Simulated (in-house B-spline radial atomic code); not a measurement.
# Og⁸⁴⁺: ionisation energy by several methods

Aim: the ionisation energy of Og⁸⁴⁺ by several methods, each as the difference of two self-consistent energies (Og⁸⁴⁺ and the next ion, [Ar] 3d10 4s2 4p3).

Method: scalar-relativistic (X2C), several functionals, spin-polarised, exact exchange averaged over the configuration; spherical all-electron atom at the radial basis limit. Code: in-house B-spline radial atomic code version 1.

## (1) The system

```
element       : oganesson (Z = 118)
charge        : +84
electrons     : 34
configuration : [Ar] 3d10 4s2 4p4
nucleus       : Fermi, rms radius 6.135 fm
```

The outer shells:

[Ar] 3d10 4s2 4p4
```
[Ar] core
3d [↑↓][↑↓][↑↓][↑↓][↑↓]
4s [↑↓]
4p [↑↓][↑ ][↑ ]
```

Where spins are not typed, each open shell is filled with up spins first.

The configuration is taken from the isoelectronic series, and need not be the lowest at this charge.

## (2) HSE06, a range-separated hybrid

Settings of the run:

```ini
Z = 118
electrons = 34.0
configuration = [Ar] 3d10 4s2 4p4
hamiltonian = x2c
method = hse06
spin_polarised = True
nucleus = fermi
rms_radius = 6.1351936736526005
mass_number = 295
atomic_mass = 295.216178
speed_of_light = 137.035999084
exact_exchange = averaged over the configuration
```

The run is started by

```sh
$ python run_scf.py task.json out
```

The settings of every run stand in task.json; they run in order.

Main fields of the result record, rounded:

```text
{
  "status": "converged",
  "scf [iteration, energy, orbital gradient]": [
    [1, -46834.1308143, 17.8],
    [2, -47003.9130024, 1.82],
    [3, -47005.8502161, 0.804],
    [4, -47006.2277155, 0.354],
    [5, -47006.3170416, 0.0418],
    [6, -47006.3183892, 0.000228],
    [7, -47006.3183892, 1.08e-06]
  ],
  "energy [hartree]": {"total": -47006.3183892, "kinetic": 75180.6850853, "nuclear": -127993.123707, "coulomb": 6349.35221467, "exact_exchange": -131.526481056, "xc": -411.705500902},
  "orbitals [hartree, bohr; first row names the columns]": [
    ["name", "occ", "eps", "<r>", "<r^2>", "<1/r>", "r_max"],
    ["1s up", 1.0, -8369.8163, 0.0077211, 9.3236e-05, 279.36, 0.0033378],
    ["1s down", 1.0, -8369.5999, 0.0077209, 9.3232e-05, 279.36, 0.0033377],
    ["2s up", 1.0, -1933.0098, 0.035667, 0.0015871, 71.522, 0.030352],
    ["2s down", 1.0, -1932.8767, 0.035667, 0.0015871, 71.516, 0.030354],
    ["2p up", 3.0, -1481.8229, 0.037267, 0.0017339, 35.825, 0.028137],
    ["2p down", 3.0, -1481.6153, 0.03727, 0.0017342, 35.821, 0.028142],
    ["3s up", 1.0, -683.16624, 0.095323, 0.01058, 23.662, 0.089492],
    ["3s down", 1.0, -682.95406, 0.095332, 0.010581, 23.654, 0.089508],
    ["3p up", 3.0, -561.25207, 0.10471, 0.012855, 14.398, 0.098061],
    ["3p down", 3.0, -561.01203, 0.10473, 0.012858, 14.393, 0.098095],
    ["3d up", 5.0, -487.63448, 0.098494, 0.011278, 12.108, 0.082238],
    ["3d down", 5.0, -487.46967, 0.098473, 0.011271, 12.11, 0.082248],
    ["4s up", 1.0, -331.05382, 0.19266, 0.04213, 10.506, 0.19167],
    ["4s down", 1.0, -330.14935, 0.19256, 0.0421, 10.522, 0.19153],
    ["4p up", 3.0, -286.16368, 0.21124, 0.050899, 7.2527, 0.21178],
    ["4p down", 1.0, -285.4851, 0.21127, 0.050925, 7.2553, 0.21174]
  ],
  "sum_r [bohr^k]": {"-1": 1221.519, "1": 3.344409, "2": 0.512664},
  "ionisation_energy [hartree]": 286.933555
}
```

Run time: 0.44 s. Hardware: 1 thread, shared host.

The run also solves the next ion with the same method; the record keeps the difference, ionisation_energy.

## (3) TPSSh, a global hybrid

The settings differ from step 2 so:

```diff
@@ -4,3 +4,3 @@
 hamiltonian = x2c
-method = hse06
+method = tpssh
 spin_polarised = True
```

Result record:

```text
{
  "status": "converged",
  "iterations": 9,
  "energy [hartree]": {"total": -47005.1636369, "kinetic": 75173.4490233, "nuclear": -127985.715018, "coulomb": 6349.45882419, "exact_exchange": -52.8130334861, "xc": -489.543432585},
  "orbitals [hartree, bohr; first row names the columns]": [
    ["name", "occ", "eps", "<r>"],
    ["1s up", 1.0, -8363.6287, 0.0077224],
    ["1s down", 1.0, -8363.4114, 0.0077222],
    ["2s up", 1.0, -1930.5129, 0.035667],
    ["2s down", 1.0, -1930.406, 0.035668],
    ["2p up", 3.0, -1479.9184, 0.037264],
    ["2p down", 3.0, -1479.7488, 0.037266],
    ["3s up", 1.0, -682.03783, 0.095337],
    ["3s down", 1.0, -681.87654, 0.09535],
    ["3p up", 3.0, -560.37851, 0.10473],
    ["3p down", 3.0, -560.20906, 0.10474],
    ["3d up", 5.0, -486.92836, 0.098508],
    ["3d down", 5.0, -486.77866, 0.098492],
    ["4s up", 1.0, -330.63918, 0.19267],
    ["4s down", 1.0, -329.8526, 0.19255],
    ["4p up", 3.0, -285.93542, 0.2112],
    ["4p down", 1.0, -285.21276, 0.21123]
  ],
  "sum_r [bohr^k]": {"-1": 1221.421, "1": 3.344514, "2": 0.5126735},
  "ionisation_energy [hartree]": 286.877606
}
```

Run time: 0.52 s. Hardware: 1 thread, shared host.

Meta-GGA runs start from a PBE run whose iterations are not counted.

## (4) BHandHLYP, a global hybrid

The settings differ from step 3 so:

```diff
@@ -4,3 +4,3 @@
 hamiltonian = x2c
-method = tpssh
+method = bhandhlyp
 spin_polarised = True
```

Result record:

```text
{
  "status": "converged",
  "iterations": 8,
  "energy [hartree]": {"total": -47003.6991186, "kinetic": 75152.3538151, "nuclear": -127964.880215, "coulomb": 6348.85102441, "exact_exchange": -264.068638298, "xc": -275.955104703},
  "orbitals [hartree, bohr; first row names the columns]": [
    ["name", "occ", "eps", "<r>"],
    ["1s up", 1.0, -8383.16, 0.00772],
    ["1s down", 1.0, -8382.8923, 0.0077197],
    ["2s up", 1.0, -1937.9261, 0.035662],
    ["2s down", 1.0, -1937.7643, 0.035663],
    ["2p up", 3.0, -1485.6412, 0.037263],
    ["2p down", 3.0, -1485.369, 0.037268],
    ["3s up", 1.0, -685.46324, 0.095303],
    ["3s down", 1.0, -685.18395, 0.09532],
    ["3p up", 3.0, -563.043, 0.10466],
    ["3p down", 3.0, -562.71262, 0.10471],
    ["3d up", 5.0, -488.90466, 0.098485],
    ["3d down", 5.0, -488.71678, 0.098465],
    ["4s up", 1.0, -331.91265, 0.19274],
    ["4s down", 1.0, -330.68804, 0.19262],
    ["4p up", 3.0, -286.71345, 0.2113],
    ["4p down", 1.0, -285.96299, 0.2113]
  ],
  "sum_r [bohr^k]": {"-1": 1221.17, "1": 3.344396, "2": 0.5126847},
  "ionisation_energy [hartree]": 286.904221
}
```

Wall time 0.28 s (1 thread, shared host).

## (5) The ladder

| method | rung | total energy (hartree) | ΔSCF (eV) | −ε highest (eV) |
| --- | --- | --- | --- | --- |
| TPSSh | global hybrid | -47005.1636 | 7806.34 | 7761.03 (4p down) |
| BHandHLYP | global hybrid | -47003.6991 | 7807.06 | 7781.45 (4p down) |
| HSE06 | range-separated hybrid | -47006.3184 | 7807.86 | 7768.45 (4p down) |

What this shows: For the ionisation energy the methods span 1.52 eV, from TPSSh (7806.34 eV) to HSE06 (7807.86 eV), which is 0.020 % of the mean. No tabulated value is at hand. Relativistic terms that a run leaves out are large in so heavy an atom.

What each method cost (CPU seconds, one thread, shared host; runs marked * also made radial tables):

| method | CPU time |
| --- | --- |
| BHandHLYP | 0.28 s |
| HSE06 | 0.44 s |
| TPSSh | 0.52 s |
